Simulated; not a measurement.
# AgBiTeSe: the cost of one run

Method: DFT PBE, scalar-relativistic, plane waves, PAW.

## (1) The starting structure

Symmetry: P4/mmm, No. 123, tetragonal system. Conventional cell: a = 4.202 Å, b = 4.202 Å, c = 6.292 Å, α = 90.00°, β = 90.00°, γ = 90.00°. Ag (site symmetry 4/mmm) has 4 Te at 2.97 Å and 2 Se at 3.15 Å as nearest neighbours. Bi (site symmetry 4/mmm) is surrounded by 4 Se at 2.97 Å and 2 Te at 3.15 Å. Around Te (site symmetry 4/mmm) lie 4 Ag at 2.97 Å and 2 Bi at 3.15 Å. Around Se (site symmetry 4/mmm) lie 4 Bi at 2.97 Å and 2 Ag at 3.15 Å.

As a file:

```xyz
4
Lattice="4.2022 0.0000 0.0000 0.0000 4.2022 0.0000 0.0000 0.0000 6.2922" Properties=species:S:1:pos:R:3 pbc="T T T"
Ag    0.0000    0.0000    0.0000
Bi    2.1011    2.1011    3.1461
Te    2.1011    2.1011    0.0000
Se    0.0000    0.0000    3.1461
```

The structure comes from the Materials Project (structure only).

## (2) A change within the space group

What differs from the listed cell: strain xx, yy, zz, yz, xz, xy = -0.2, -0.2, +5.8, +0.0, +0.0, +0.0 %.

The input, input.yaml:

```yaml
crystal:
  lattice:
    - [4.193788614, 0.0, 0.0]
    - [0.0, 4.193788614, 0.0]
    - [0.0, 0.0, 6.6572005]
  atoms:
    - { symbol: Ag, position: [0.0, 0.0, 0.0] }
    - { symbol: Bi, position: [0.5, 0.5, 0.5] }
    - { symbol: Te, position: [0.5, 0.5, 0.0] }
    - { symbol: Se, position: [0.0, 0.0, 0.5] }
basis:
  ecutwfc: 420
kpoints:
  mp_grid: { grid: [10, 10, 8] }
hamiltonian:
  xc: pbe
scf:
  occupations: { method: gaussian, width: 0.1 }
output:
  forces: true
  stress: true
  eigenvalues: true
```

Launch:

```bash
dft run input.yaml --threads 1 --pin off --max-ram 1331MiB --backend cpu --events-out ev --progress --plain --runs-dir out
```

**Question.** How long does this run take on 1 thread of an x86-64 CPU, shared host, and how much memory does it need?

About 25 s, with a peak of 0.7 GiB.
